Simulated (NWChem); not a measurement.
# A workflow on the pair CO···BH3S

We compute a single-point energy (singlet CH3BOS, PBE-D3(0)/jun-cc-pV(D+d)Z), then a single-point energy (singlet CO, PBE-D3(0)/jun-cc-pV(D+d)Z), then the energy (singlet BH3S, PBE-D3(0)/jun-cc-pV(D+d)Z), then the energy (singlet CO, PBE-D3(0)/jun-cc-pV(D+d)Z), then a single-point energy (singlet BH3S, PBE-D3(0)/jun-cc-pV(D+d)Z) of CH3BOS and its partners. 

The results are computed with NWChem 7.3.0.

**1. Starting point**

CH3BOS: 7 atoms, total charge 0, spin state singlet. The two molecules were placed rigidly side by side, at 1.1 times their contact distance; the pair isn't optimised.

Bond lengths: C1–O2 1.123 Å, B3–S4 1.765 Å, B3–H5 1.192 Å, B3–H6 1.190 Å, S4–H7 1.344 Å. Angles: B3–S4–H7 99.2°, S4–B3–H5 115.8°, S4–B3–H6 121.4°, H5–B3–H6 122.7°.

**2. The energy at PBE-D3(0)/jun-cc-pV(D+d)Z (run 1)**

Contents of work.nw:

```
start work
title "CH3BOS"
memory 2200 mb
charge 0

geometry units au noautosym nocenter noautoz
   C   0.90687957 -0.29309652  0.46714030
   O  -0.90687957  0.29309652 -0.46714030
   B   1.33282384 -4.76052246  7.99594146
   S   2.38111161 -5.86119345  5.02772974
   H  -0.83565579 -5.13827872  8.47168001
   H   2.72472051 -3.70932451  9.41610844
   H   4.81010888 -5.12845214  5.15541853
end

basis spherical bse
   * library "jun-cc-pV(D+d)Z"
end

dft
   xc xpbe96 cpbe96
   disp vdw 3
   grid fine
   convergence energy 1e-08
   iterations 100
   mulliken
   noprint "final vectors analysis"
end

task dft energy
```

Started as:

```bash
$ nwchem work.nw > work.out
```

Output:

```text
[...]
          Wavefunction type:  closed shell.
          No. of atoms     :     7
          No. of electrons :    38
[...]
          Charge           :     0
          Spin multiplicity:     1
[...]
          AO basis - number of functions:    96
[...]
              XC Information
              --------------
          PerdewBurkeErnzerhof Exchange Functional  1.000
            Perdew 1991 LDA Correlation Functional  1.000 local
           PerdewBurkeErnz. Correlation Functional  1.000 non-local
[...]
 d= 0,ls=0.0,diis     1   -537.7541648932 -6.43D+02  1.47D-02  6.90D-01     2.7
[...]
 d= 0,ls=0.0,diis    11   -537.8365426163 -7.74D-09  5.08D-07  4.03D-09    21.0
         Total DFT energy =     -537.836542616324
      One electron energy =     -946.700445807125
           Coulomb energy =      348.369025167363
    Exchange-Corr. energy =      -44.363115677802
 Nuclear repulsion energy =      104.859169975453
    Dispersion correction =       -0.001176274213
[...]
      Total Density - Mulliken Population Analysis
     ---------------------------------------------
    Atom       Charge   Shell Charges
 -----------   ------   -------------------------------------------------------
    1 C    6     6.05   2.01  0.83  0.91  0.11  1.64  0.43  0.00  0.11
    2 O    8     7.95   2.01  0.88  0.85  0.05  2.81  1.28  0.04  0.02
    3 B    5     5.20   2.02  0.62  0.42  0.05  1.55  0.47  0.01  0.06
    4 S   16    15.97   2.00  2.04  0.94  0.81  0.02  6.01  2.39  1.66  0.04  0.00  0.06
    5 H    1     0.97   0.74  0.21  0.01
    6 H    1     0.97   0.75  0.21  0.01
    7 H    1     0.88   0.71  0.14  0.03
[...]
```

It took 22 s on 1 thread of AMD EPYC 9R14 (Zen 4), shared host; peak memory 0.12 GiB.

**3. CO: a single-point energy at PBE-D3(0)/jun-cc-pV(D+d)Z (run 2)**

Contents of calc.nw:

```
start calc
memory 2200 mb

geometry noautosym nocenter noautoz
 C     0.479900   -0.155100    0.247200
 O    -0.479900    0.155100   -0.247200
end

basis spherical bse
 * library "jun-cc-pV(D+d)Z"
end

dft
 xc xpbe96 cpbe96
 disp vdw 3
 grid fine
 convergence energy 1e-08
 maxiter 100
 mulliken
 print low
end

task dft energy
```

Started as:

```bash
$ nwchem calc.nw > calc.out
```

Output:

```text
[...]
 d= 0,ls=0.0,diis     1   -113.1456322920 -1.36D+02  3.47D-02  4.77D-01     0.2
[...]
 d= 0,ls=0.0,diis     7   -113.2010316473 -6.80D-09  4.05D-06  7.65D-09     0.8
         Total DFT energy =     -113.201031647302
      One electron energy =     -198.361143932667
           Coulomb energy =       76.305070168241
    Exchange-Corr. energy =      -13.756742507828
 Nuclear repulsion energy =       22.611784931054
    Dispersion correction =       -0.000000306102
[...]
      Total Density - Mulliken Population Analysis
     ---------------------------------------------
    Atom       Charge   Shell Charges
 -----------   ------   -------------------------------------------------------
    1 C    6     6.05   2.01  0.83  0.91  0.10  1.64  0.43 -0.00  0.11
    2 O    8     7.95   2.01  0.88  0.85  0.05  2.81  1.28  0.04  0.02
[...]
```

Wall time 1.5 s (1 thread of AMD EPYC 9R14 (Zen 4), shared host); peak memory 0.11 GiB.

**4. BH3S: a single-point energy at PBE-D3(0)/jun-cc-pV(D+d)Z (run 3)**

Contents of bh3s.nw:

```
start bh3s
memory 2200 mb
charge 0

geometry units angstrom noautosym nocenter noautoz
B      0.705300    -2.519160     4.231270
S      1.260030    -3.101610     2.660560
H     -0.442210    -2.719060     4.483020
H      1.441860    -1.962890     4.982790
H      2.545400    -2.713860     2.728130
end

basis spherical bse
* library "jun-cc-pV(D+d)Z"
end

dft
xc xpbe96 cpbe96
disp vdw 3
grid fine
convergence energy 1e-08
maxiter 100
mulliken
print low
end

task dft energy
```

Started as:

```bash
$ nwchem bh3s.nw > bh3s.out
```

Output:

```text
[...]
 d= 0,ls=0.0,diis     1   -424.6071200857 -4.68D+02  1.07D-02  2.13D-01     1.4
[...]
 d= 0,ls=0.0,diis    10   -424.6344157646 -4.27D-09  5.87D-07  2.10D-09     8.7
         Total DFT energy =     -424.634415764641
      One electron energy =     -669.932126586163
           Coulomb energy =      232.832983185628
    Exchange-Corr. energy =      -30.605212466057
 Nuclear repulsion energy =       43.070439038015
    Dispersion correction =       -0.000498936064
[...]
      Total Density - Mulliken Population Analysis
     ---------------------------------------------
    Atom       Charge   Shell Charges
 -----------   ------   -------------------------------------------------------
    1 B    5     5.19   2.02  0.62  0.42  0.04  1.55  0.46  0.01  0.06
    2 S   16    15.97   2.00  2.04  0.94  0.81  0.01  6.01  2.39  1.66  0.04  0.00  0.06
    3 H    1     0.97   0.74  0.22  0.01
    4 H    1     0.98   0.74  0.22  0.01
    5 H    1     0.89   0.71  0.15  0.03
[...]
```

It took 9.6 s on 1 thread of AMD EPYC 9R14 (Zen 4), shared host; peak memory 0.12 GiB.

**5. CO among ghost functions: the energy at PBE-D3(0)/jun-cc-pV(D+d)Z (with ghost functions) (run 4)**

Contents of co.nw:

```
start co
memory total 2200 mb
geometry units angstrom noautosym nocenter noautoz
 C     0.479900   -0.155100    0.247200
 O    -0.479900    0.155100   -0.247200
 bqB      0.705300    -2.519160     4.231270
 bqS      1.260030    -3.101610     2.660560
 bqH     -0.442210    -2.719060     4.483020
 bqH      1.441860    -1.962890     4.982790
 bqH      2.545400    -2.713860     2.728130
end
basis spherical bse
 C library "jun-cc-pV(D+d)Z"
 O library "jun-cc-pV(D+d)Z"
 bqB library B "jun-cc-pV(D+d)Z"
 bqS library S "jun-cc-pV(D+d)Z"
 bqH library H "jun-cc-pV(D+d)Z"
end
dft
 xc xpbe96 cpbe96
 mult 1
 disp vdw 3
 grid fine
 convergence energy 1e-08
 iterations 100
 mulliken
 noprint "final vectors analysis"
end
task dft
```

Started as:

```bash
$ nwchem co.nw > co.out
```

Output:

```text
[...]
          Wavefunction type:  closed shell.
          No. of atoms     :     7
          No. of electrons :    14
[...]
          Charge           :     0
          Spin multiplicity:     1
[...]
          AO basis - number of functions:    96
[...]
              XC Information
              --------------
          PerdewBurkeErnzerhof Exchange Functional  1.000
            Perdew 1991 LDA Correlation Functional  1.000 local
           PerdewBurkeErnz. Correlation Functional  1.000 non-local
[...]
 d= 0,ls=0.0,diis     1   -113.1456512504 -1.36D+02  1.31D-02  4.78D-01     1.9
[...]
 d= 0,ls=0.0,diis     7   -113.2010646329 -6.91D-09  1.54D-06  7.76D-09    11.2
         Total DFT energy =     -113.201064632870
      One electron energy =     -198.361133513241
           Coulomb energy =       76.304983430153
    Exchange-Corr. energy =      -13.756699174734
 Nuclear repulsion energy =       22.611784931054
    Dispersion correction =       -0.000000306102
[...]
      Total Density - Mulliken Population Analysis
     ---------------------------------------------
    Atom       Charge   Shell Charges
 -----------   ------   -------------------------------------------------------
    1 C    6     6.06   2.01  0.83  0.91  0.11  1.64  0.43  0.00  0.11
    2 O    8     7.95   2.01  0.88  0.85  0.05  2.81  1.28  0.04  0.02
    3 X    0    -0.00  -0.00 -0.00  0.00 -0.00 -0.00  0.00 -0.00  0.00
    4 X    0    -0.00  -0.00 -0.00 -0.00  0.00 -0.00  0.00 -0.00  0.00 -0.00 -0.00  0.00
    5 X    0     0.00   0.00  0.00 -0.00
    6 X    0     0.00  -0.00  0.00 -0.00
    7 X    0     0.00  -0.00  0.00 -0.00
[...]
```

Wall time 12 s (1 thread of AMD EPYC 9R14 (Zen 4), shared host); peak memory 0.12 GiB.

**6. BH3S among ghost functions: the energy at PBE-D3(0)/jun-cc-pV(D+d)Z (with ghost functions) (run 5)**

Contents of nw.nw:

```
start nw
memory total 2200 mb
charge 0

geometry units angstrom noautosym nocenter noautoz
   B     0.705300   -2.519160    4.231270
   S     1.260030   -3.101610    2.660560
   H    -0.442210   -2.719060    4.483020
   H     1.441860   -1.962890    4.982790
   H     2.545400   -2.713860    2.728130
   bqC      0.479900    -0.155100     0.247200
   bqO     -0.479900     0.155100    -0.247200
end

basis spherical bse
   B library "jun-cc-pV(D+d)Z"
   S library "jun-cc-pV(D+d)Z"
   H library "jun-cc-pV(D+d)Z"
   bqC library C "jun-cc-pV(D+d)Z"
   bqO library O "jun-cc-pV(D+d)Z"
end

dft
   xc xpbe96 cpbe96
   disp vdw 3
   grid fine
   convergence energy 1e-08
   iterations 100
   mulliken
   noprint "final vectors analysis"
end

task dft
```

Started as:

```bash
$ nwchem nw.nw > nw.out
```

Output:

```text
[...]
          Wavefunction type:  closed shell.
          No. of atoms     :     7
          No. of electrons :    24
[...]
          Charge           :     0
          Spin multiplicity:     1
[...]
          AO basis - number of functions:    96
[...]
              XC Information
              --------------
          PerdewBurkeErnzerhof Exchange Functional  1.000
            Perdew 1991 LDA Correlation Functional  1.000 local
           PerdewBurkeErnz. Correlation Functional  1.000 non-local
[...]
 d= 0,ls=0.0,diis     1   -424.6071947651 -4.68D+02  6.74D-03  2.14D-01     2.6
[...]
 d= 0,ls=0.0,diis    10   -424.6344946836 -4.31D-09  3.72D-07  2.13D-09    18.7
         Total DFT energy =     -424.634494683577
      One electron energy =     -669.930861418382
           Coulomb energy =      232.831471480604
    Exchange-Corr. energy =      -30.605044847749
 Nuclear repulsion energy =       43.070439038015
    Dispersion correction =       -0.000498936064
[...]
      Total Density - Mulliken Population Analysis
     ---------------------------------------------
    Atom       Charge   Shell Charges
 -----------   ------   -------------------------------------------------------
    1 B    5     5.20   2.02  0.62  0.42  0.05  1.55  0.46  0.01  0.06
    2 S   16    15.98   2.00  2.04  0.94  0.81  0.01  6.01  2.39  1.66  0.04  0.00  0.06
    3 H    1     0.97   0.74  0.21  0.01
    4 H    1     0.97   0.75  0.21  0.01
    5 H    1     0.89   0.71  0.14  0.03
    6 X    0    -0.00  -0.00 -0.00  0.00 -0.00  0.00 -0.00 -0.00  0.00
    7 X    0     0.00   0.00  0.00 -0.00  0.00 -0.00 -0.00 -0.00 -0.00
[...]
```

Wall time 20 s (1 thread of AMD EPYC 9R14 (Zen 4), shared host); peak memory 0.12 GiB.

**7. Outcome**

| quantity | value |
| --- | --- |
| run 1, PBE-D3(0)/jun-cc-pV(D+d)Z: total energy | -537.83654 Eh |
| run 1, PBE-D3(0)/jun-cc-pV(D+d)Z: dipole moment | 0.85 D |
| run 1, PBE-D3(0)/jun-cc-pV(D+d)Z: dispersion energy | -3.09 kJ/mol |
| CO: total energy | -113.20103 Eh |
| CO: dispersion energy | 0.00 kJ/mol |
| BH3S: total energy | -424.63442 Eh |
| BH3S: dispersion energy | -1.31 kJ/mol |
| CO among ghost functions: total energy | -113.20106 Eh |
| CO among ghost functions: dipole moment | 0.26 D |
| CO among ghost functions: dispersion energy | 0.00 kJ/mol |
| BH3S among ghost functions: total energy | -424.63449 Eh |
| BH3S among ghost functions: dipole moment | 1.00 D |
| BH3S among ghost functions: dispersion energy | -1.31 kJ/mol |
| interaction energy of the rigid parts CO and BH3S (parts in their own basis; closest atoms 3.89 Å apart) | -0.030 eV |
| interaction energy of the rigid parts CO and BH3S (parts in the whole basis, counterpoise; closest atoms 3.89 Å apart) | -0.027 eV |

What this shows: The interaction energy of the rigid parts CO and BH3S (parts in their own basis; closest atoms 3.89 Å apart) is −0.03 eV (−0.7 kcal/mol): the parts attract. Without counterpoise this holds the superposition error of the basis. The interaction energy of the rigid parts CO and BH3S (parts in the whole basis, counterpoise; closest atoms 3.89 Å apart) is −0.03 eV (−2.6 kJ/mol): the parts attract. The basis-set superposition error is 0.3 kJ/mol. Mulliken charges (BH3S) run from -0.19 on B1 to +0.11 on H5.
